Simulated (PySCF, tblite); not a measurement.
# C3H2F6O: protonation, NMR shifts

Wanted: protonation, NMR shifts for C3H2F6O (`OC(C(F)(F)F)C(F)(F)F`).

Computed with tblite 0.8.0 and PySCF 2.14.0 and routines of our own; the level stands in each step. Atoms count from 0.

## 1. The system as given

12 atoms, charge 0, multiplicity 1; geometry from: start built from the parent or by distance geometry.

## 2. Optimising the geometry with GFN2-xTB

What the job is given:

```
{"job": {"kind": "relax", "xc": "GFN2-xTB", "basis": "xTB"}, "charge": 0, "multiplicity": 1}
O      0.040600     1.696900    -0.149700
C      0.033000     0.346100    -0.429900
C      1.322700    -0.330500     0.126400
F      2.391800     0.270200    -0.501900
F      1.359900    -0.287500     1.511600
F      1.246500    -1.649500    -0.278400
C     -1.140700    -0.393900     0.170000
F     -0.951900    -1.733500    -0.168900
F     -2.349500     0.078000    -0.254900
F     -1.154000    -0.310100     1.583900
H     -0.870400     2.097200    -0.150000
H      0.074400     0.215100    -1.510300
```

Command:

```sh
$ OMP_NUM_THREADS=1 python redox_run.py task.json out
```

The driver reads the jobs from task.json and runs them one after another.

The program printed:

```text
step      E/eV     max force
  0   -1085.01592    2.649
  1   -1085.44379    1.573
  2   -1085.62564    1.141
  3   -1085.66861    0.647
  4   -1085.69788    0.429
  5   -1085.71301    0.495
  6   -1085.73870    0.411
  7   -1085.75119    0.273
  8   -1085.75905    0.219
  9   -1085.76438    0.181
 10   -1085.76966    0.178
 11   -1085.77420    0.185
 12   -1085.77849    0.174
 13   -1085.78229    0.161
 14   -1085.78498    0.140
 15   -1085.78654    0.088
 16   -1085.78749    0.081
 17   -1085.78824    0.089
 18   -1085.78897    0.084
 19   -1085.78974    0.086
 20   -1085.79054    0.074
 21   -1085.79115    0.062
 22   -1085.79146    0.043
 23   -1085.79162    0.037
 24   -1085.79175    0.040
 25   -1085.79193    0.043
 26   -1085.79215    0.045
 27   -1085.79235    0.041
 28   -1085.79253    0.034
 29   -1085.79269    0.030
 30   -1085.79286    0.041
 31   -1085.79305    0.041
 32   -1085.79326    0.049
 33   -1085.79349    0.047
 34   -1085.79370    0.035
 35   -1085.79390    0.033
 36   -1085.79408    0.041
 37   -1085.79428    0.049
 38   -1085.79447    0.042
 39   -1085.79461    0.032
 40   -1085.79474    0.033
 41   -1085.79487    0.040
 42   -1085.79501    0.045
 43   -1085.79512    0.027
 44   -1085.79519    0.018
 45   -1085.79524    0.020
 46   -1085.79528    0.025
 47   -1085.79533    0.025
 48   -1085.79541    0.022
 49   -1085.79550    0.029
 50   -1085.79559    0.043
 51   -1085.79573    0.045
 52   -1085.79588    0.050
 53   -1085.79604    0.043
 54   -1085.79618    0.034
 55   -1085.79631    0.038
 56   -1085.79643    0.029
 57   -1085.79654    0.031
 58   -1085.79662    0.023
 59   -1085.79670    0.028
 60   -1085.79679    0.035
 61   -1085.79692    0.040
 62   -1085.79712    0.040
 63   -1085.79733    0.043
 64   -1085.79746    0.047
 65   -1085.79752    0.018
 66   -1085.79758    0.018
 67   -1085.79761    0.014
 68   -1085.79765    0.013
 69   -1085.79768    0.016
 70   -1085.79775    0.023
 71   -1085.79785    0.027
 72   -1085.79800    0.030
 73   -1085.79818    0.033
 74   -1085.79843    0.037
 75   -1085.79870    0.042
 76   -1085.79898    0.056
 77   -1085.79925    0.033
 78   -1085.79939    0.056
 79   -1085.79951    0.025
 80   -1085.79957    0.015
 81   -1085.79963    0.015
 82   -1085.79964    0.005
```

Step by step: (not every step is listed)

```
step  energy from step 0 (eV)  largest force (eV/Å)
   0                   0.0000                2.6494
   1                  -0.4279                1.5727
   2                  -0.6097                1.1413
   3                  -0.6527                0.6469
   4                  -0.6820                0.4292
   5                  -0.6971                0.4951
   6                  -0.7228                0.4106
   7                  -0.7353                0.2735
   8                  -0.7431                0.2192
  14                  -0.7691                0.1397
  20                  -0.7746                0.0736
  26                  -0.7762                0.0449
  32                  -0.7773                0.0489
  38                  -0.7785                0.0419
  44                  -0.7793                0.0176
  50                  -0.7797                0.0429
  56                  -0.7805                0.0295
  62                  -0.7812                0.0403
  68                  -0.7817                0.0130
  74                  -0.7825                0.0366
  77                  -0.7833                0.0332
  78                  -0.7835                0.0560
  79                  -0.7836                0.0255
  80                  -0.7836                0.0149
  81                  -0.7837                0.0152
  82                  -0.7837                0.0051
```

Close pairs (by a distance rule), those that changed most:

```
  bond  before (Å)  after (Å)  change (Å)
 C6–F9       1.416      1.327      -0.090
 C6–F7       1.395      1.333      -0.062
 C2–F4       1.386      1.325      -0.061
 C2–F3       1.378      1.332      -0.046
 C2–F5       1.382      1.337      -0.045
 C1–C6       1.512      1.545      +0.034
O0–H10       0.995      0.967      -0.028
 C6–F8       1.365      1.344      -0.021
```

The next job starts from the end point, and lists it.

## 3. Harmonic vibrations with GFN2-xTB

What the job is given:

```
{"job": {"kind": "ir", "xc": "GFN2-xTB", "basis": "xTB"}, "charge": 0, "multiplicity": 1}
O      0.015195     1.647810    -0.041928
C      0.033850     0.308155    -0.397440
C      1.354439    -0.279176     0.137786
F      2.391284     0.237653    -0.520069
F      1.535132    -0.041424     1.429060
F      1.399025    -1.603568    -0.041535
C     -1.180900    -0.455750     0.176232
F     -1.326717    -1.653141    -0.390071
F     -2.295643     0.244636    -0.094613
F     -1.135089    -0.625452     1.491181
H     -0.813615     2.068645    -0.309910
H      0.025433     0.150240    -1.490747
```

The program printed:

```text
mode    cm-1     km/mol
  1      28.8      0.01
  2      62.6      1.50
  3     123.3      2.23
  4     195.4      1.19
  5     220.6      3.66
  6     267.4     20.77
  7     300.1    132.50
  8     311.6      2.37
  9     333.1     34.19
 10     420.0     15.50
 11     461.9     40.01
 12     473.7     14.42
 13     490.0      5.63
 14     558.7      3.09
 15     608.7     62.79
 16     666.5     24.40
 17     817.9     22.04
 18     863.5     27.09
 19    1040.1    201.13
 20    1076.2     27.60
 21    1107.7    307.40
 22    1118.1    431.74
 23    1136.5    176.89
 24    1149.8    239.82
 25    1198.3    265.73
 26    1213.5     26.01
 27    1271.0     29.93
 28    1321.0     71.06
 29    2857.5     16.82
 30    3485.0     51.39
ZPE 150.601  H(298)-E 178.820  G(298)-E 58.790 kJ/mol  S 402.58 J/(mol K)
```

The strongest bands and the atoms that carry them (share of the mass-weighted mode):

```csv
cm⁻¹,km/mol,atoms
300,132.5,H10 59 %
1040,201.1,"C6 38 %, C2 17 %, H11 15 %, F8 12 %"
1108,307.4,"C2 48 %, C6 26 %, F3 11 %"
1118,431.7,"C6 42 %, C2 23 %, F7 13 %"
1136,176.9,"C2 25 %, C1 22 %, H10 17 %, O0 13 %"
1150,239.8,"C6 36 %, C1 17 %, C2 15 %, O0 11 %"
1198,265.7,"C2 33 %, C6 20 %, C1 15 %, H11 12 %"
1321,71.1,"C1 31 %, H10 30 %, H11 26 %"
```

## 4. Optimising the geometry at PBE0-D3(BJ)/def2-SVP

The job, as its differences from that of step 3:

```diff
@@ -1,2 +1,2 @@
-{"job": {"kind": "ir", "xc": "GFN2-xTB", "basis": "xTB"}, "charge": 0, "multiplicity": 1}
+{"job": {"xc": "PBE0", "basis": "def2-SVP", "d3": "d3bj", "grid": 1, "kind": "geom"}, "charge": 0, "multiplicity": 1}
 O      0.015195     1.647810    -0.041928
```

The program printed:

```text
step   0  E = -788.45499083  max force = 0.010076
step   1  E = -788.45422186  max force = 0.020002
step   2  E = -788.45567506  max force = 0.005732
step   3  E = -788.45601792  max force = 0.002133
step   4  E = -788.45613798  max force = 0.000967
step   5  E = -788.45620096  max force = 0.001600
step   6  E = -788.45621708  max force = 0.001596
step   7  E = -788.45622226  max force = 0.000594
step   8  E = -788.45622398  max force = 0.000232
optimisation converged
```

Wall time 88 s (1 thread of Arm Neoverse V2, shared host); peak memory 0.61 GiB.

The steps of the relaxation: (the energy doesn't fall at every step)

```csv
step,energy from step 0 (eV),largest force component (eV/Å)
0,0.0000,0.5181
1,0.0209,1.0285
2,-0.0186,0.2948
3,-0.0279,0.1097
4,-0.0312,0.0497
5,-0.0329,0.0823
6,-0.0334,0.0821
7,-0.0335,0.0305
8,-0.0336,0.0119
```

Close pairs (by a distance rule), those that changed most:

```csv
bond,before (Å),after (Å),change (Å)
C1–C6,1.545,1.532,-0.014
C1–C2,1.541,1.528,-0.014
C6–F7,1.333,1.328,-0.004
C2–F5,1.337,1.333,-0.004
O0–H10,0.967,0.964,-0.004
C2–F3,1.332,1.329,-0.003
O0–C1,1.386,1.383,-0.003
C1–H11,1.105,1.108,+0.003
```

The next job starts from the end point, and lists it.

```
                         at the end point                value
  point group (found at 0.08 Å tolerance)                   C1
rotational constants (GHz, main isotopes)  2.127, 1.065, 0.942
                        dipole moment (D)                 2.43
```

## 5. Harmonic vibrations (C3H2F6O): PBE0-D3(BJ)/def2-SVP

What the job is given:

```
{"job": {"xc": "PBE0", "basis": "def2-SVP", "d3": "d3bj", "grid": 2, "kind": "hessian"}, "charge": 0, "multiplicity": 1}
O     -1.238816     0.254231     1.016666
C     -0.458233    -0.021063    -0.091439
C      0.216042     1.287778    -0.499098
F     -0.704318     2.155998    -0.906124
F      0.886200     1.834374     0.503529
F      1.061697     1.077325    -1.508302
C      0.535967    -1.147128     0.207957
F      1.123081    -1.590319    -0.897786
F     -0.148592    -2.168566     0.747247
F      1.473377    -0.790143     1.073009
H     -1.701582    -0.550960     1.274028
H     -1.038651    -0.352362    -0.974767
```

The program printed:

```text
coarse grid: 12104 points
cycle   1  E = -788.0348851449  dE =  1.874e+00  |g| = 1.346e+00  |ddm| = 3.717e+00
cycle   2  E = -787.6629019722  dE =  3.720e-01  |g| = 2.039e+00  |ddm| = 2.466e+00
cycle   3  E = -788.3480059198  dE = -6.851e-01  |g| = 8.138e-02  |ddm| = 1.567e+00
cycle   4  E = -788.3488846549  dE = -8.787e-04  |g| = 4.972e-02  |ddm| = 1.186e-01
cycle   5  E = -788.3493622692  dE = -4.776e-04  |g| = 9.882e-03  |ddm| = 4.728e-02
cycle   6  E = -788.3493760883  dE = -1.382e-05  |g| = 3.347e-03  |ddm| = 9.903e-03
cycle   7  E = -788.3493781678  dE = -2.079e-06  |g| = 3.448e-04  |ddm| = 3.200e-03
final grid: 125200 points
cycle   8  E = -788.4561761513  dE = -3.909e-05  |g| = 8.418e-03  |ddm| = 2.519e-02
cycle   9  E = -788.4561632904  dE =  1.286e-05  |g| = 1.214e-02  |ddm| = 1.513e-02
cycle  10  E = -788.4561890875  dE = -2.580e-05  |g| = 3.248e-04  |ddm| = 8.741e-03
cycle  11  E = -788.4561891038  dE = -1.626e-08  |g| = 1.803e-04  |ddm| = 5.088e-04
cycle  12  E = -788.4561891094  dE = -5.626e-09  |g| = 5.557e-05  |ddm| = 2.006e-04
cycle  13  E = -788.4561891099  dE = -4.684e-10  |g| = 1.268e-05  |ddm| = 4.931e-05
cycle  14  E = -788.4561891099  dE = -2.478e-11  |g| = 2.499e-06  |ddm| = 1.326e-05
converged SCF energy = -788.4561891099

mode    cm-1
  1      41.2
  2      89.8
  3     157.9
  4     230.5
  5     259.4
  6     294.7
  7     312.8
  8     337.9
  9     365.9
 10     474.0
 11     528.9
 12     549.5
 13     564.9
 14     628.5
 15     700.0
 16     758.5
 17     881.1
 18     922.0
 19    1149.5
 20    1208.2
 21    1224.2
 22    1245.3
 23    1283.9
 24    1298.1
 25    1337.8
 26    1359.2
 27    1416.8
 28    1476.6
 29    3045.8
 30    3883.1
ZPE 167.633  H(298)-E 193.747  G(298)-E 77.935 kJ/mol  S 388.44 J/(mol K)
```

Wall time 8.4 min (1 thread of Arm Neoverse V2, shared host); peak memory 2.1 GiB.

Zero-point energy 167.63 kJ/mol (xTB gave 150.60).

## 6. Single point (C₃H₂F₆O): wB97X-D3(BJ)/def2-TZVP

Geometry: PBE0-D3(BJ)/def2-SVP.

The job, as its differences from that of step 5:

```diff
@@ -1,2 +1,2 @@
-{"job": {"xc": "PBE0", "basis": "def2-SVP", "d3": "d3bj", "grid": 2, "kind": "hessian"}, "charge": 0, "multiplicity": 1}
+{"job": {"kind": "sp", "xc": "wB97X", "basis": "def2-TZVP", "d3": "d3bj", "grid": 2}, "charge": 0, "multiplicity": 1}
 O     -1.238816     0.254231     1.016666
```

The program printed:

```text
coarse grid: 12104 points
cycle   1  E = -789.8590008345  dE =  2.203e+00  |g| = 1.497e+00  |ddm| = 2.908e+00
cycle   2  E = -789.8069545559  dE =  5.205e-02  |g| = 1.746e+00  |ddm| = 1.583e+00
cycle   3  E = -790.2435808658  dE = -4.366e-01  |g| = 7.570e-02  |ddm| = 7.618e-01
cycle   4  E = -790.2445531515  dE = -9.723e-04  |g| = 3.031e-02  |ddm| = 6.403e-02
cycle   5  E = -790.2447184980  dE = -1.653e-04  |g| = 9.809e-03  |ddm| = 2.677e-02
cycle   6  E = -790.2447340970  dE = -1.560e-05  |g| = 3.183e-03  |ddm| = 7.294e-03
cycle   7  E = -790.2447359199  dE = -1.823e-06  |g| = 8.317e-04  |ddm| = 2.718e-03
final grid: 125200 points
cycle   8  E = -790.2588814660  dE = -1.314e-04  |g| = 1.050e-02  |ddm| = 3.824e-02
cycle   9  E = -790.2588822497  dE = -7.838e-07  |g| = 9.865e-03  |ddm| = 8.380e-03
cycle  10  E = -790.2588942551  dE = -1.201e-05  |g| = 7.295e-04  |ddm| = 3.958e-03
cycle  11  E = -790.2588943393  dE = -8.421e-08  |g| = 2.092e-04  |ddm| = 6.004e-04
cycle  12  E = -790.2588943482  dE = -8.939e-09  |g| = 3.794e-05  |ddm| = 2.456e-04
converged SCF energy = -790.2588943482
```

It took 31 s on 1 thread of Arm Neoverse V2, shared host; peak memory 1.4 GiB.

[end of part 1 of 3]
